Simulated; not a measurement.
# NaBi: short molecular dynamics

Method: DFT PBE, scalar-relativistic, plane waves, PAW.

### 1 Starting point

It takes space group P4/mmm (No. 123, tetragonal). The conventional cell has a = 3.405 Å, b = 3.405 Å, c = 4.867 Å, α = 90.00°, β = 90.00°, γ = 90.00°. Around Na (site symmetry 4/mmm) lie 4 Na at 3.41 Å and 8 Bi at 3.42 Å. Bi (site symmetry 4/mmm) has 4 Bi at 3.41 Å and 8 Na at 3.42 Å as nearest neighbours.

As a file:

```
CELL_PARAMETERS angstrom
0.00000 -6.81041 4.86714
-6.81041 0.00000 -4.86714
6.81041 0.00000 -4.86714
ATOMIC_POSITIONS crystal
Na 0.25000 0.00000 0.75000
Na 0.75000 0.25000 0.00000
Na 0.25000 0.25000 0.50000
Na 0.25000 0.75000 0.00000
Na 0.75000 0.00000 0.25000
Na 0.75000 0.50000 0.75000
Na 0.25000 0.50000 0.25000
Na 0.75000 0.75000 0.50000
Bi 0.50000 0.50000 0.00000
Bi 0.00000 0.75000 0.25000
Bi 0.50000 0.75000 0.75000
Bi 0.50000 0.25000 0.25000
Bi 0.00000 0.50000 0.50000
Bi 0.00000 0.00000 0.00000
Bi 0.50000 0.00000 0.50000
Bi 0.00000 0.25000 0.75000
```

It goes back to a database entry, which need not be the stable form.

No relaxation comes first: the listed cell is the starting point.

### 2 The perfect supercell on the trajectory's mesh

The input, input.yaml:

```yaml
crystal:
  lattice:
    - [0.0, -6.81040724, 4.86713862]
    - [-6.81040724, 0.0, -4.86713862]
    - [6.81040724, 0.0, -4.86713862]
  atoms:
    - { symbol: Na, position: [0.25, 0.0, 0.75] }
    - { symbol: Na, position: [0.75, 0.25, 0.0] }
    - { symbol: Na, position: [0.25, 0.25, 0.5] }
    - { symbol: Na, position: [0.25, 0.75, 0.0] }
    - { symbol: Na, position: [0.75, 0.0, 0.25] }
    - { symbol: Na, position: [0.75, 0.5, 0.75] }
    - { symbol: Na, position: [0.25, 0.5, 0.25] }
    - { symbol: Na, position: [0.75, 0.75, 0.5] }
    - { symbol: Bi, position: [0.5, 0.5, 0.0] }
    - { symbol: Bi, position: [0.0, 0.75, 0.25] }
    - { symbol: Bi, position: [0.5, 0.75, 0.75] }
    - { symbol: Bi, position: [0.5, 0.25, 0.25] }
    - { symbol: Bi, position: [0.0, 0.5, 0.5] }
    - { symbol: Bi, position: [0.0, 0.0, 0.0] }
    - { symbol: Bi, position: [0.5, 0.0, 0.5] }
    - { symbol: Bi, position: [0.0, 0.25, 0.75] }
  symmetry: { detect: false }
basis:
  ecutwfc: 420
kpoints:
  mp_grid: { grid: [2, 2, 2], shift: [0.5, 0.5, 0.5] }
hamiltonian:
  xc: pbe
scf:
  occupations: { method: gaussian, width: 0.1 }
output:
  forces: true
  stress: true
  eigenvalues: true
```

Command:

```console
dft run input.yaml --threads 4 --pin off --max-ram 5120MiB --backend cpu --events-out ev --progress --plain --runs-dir out
```

Q: Estimate wall time and peak memory on 4 threads of Arm Neoverse N1, shared host.

About 11 s, with a peak of 1.2 GiB.
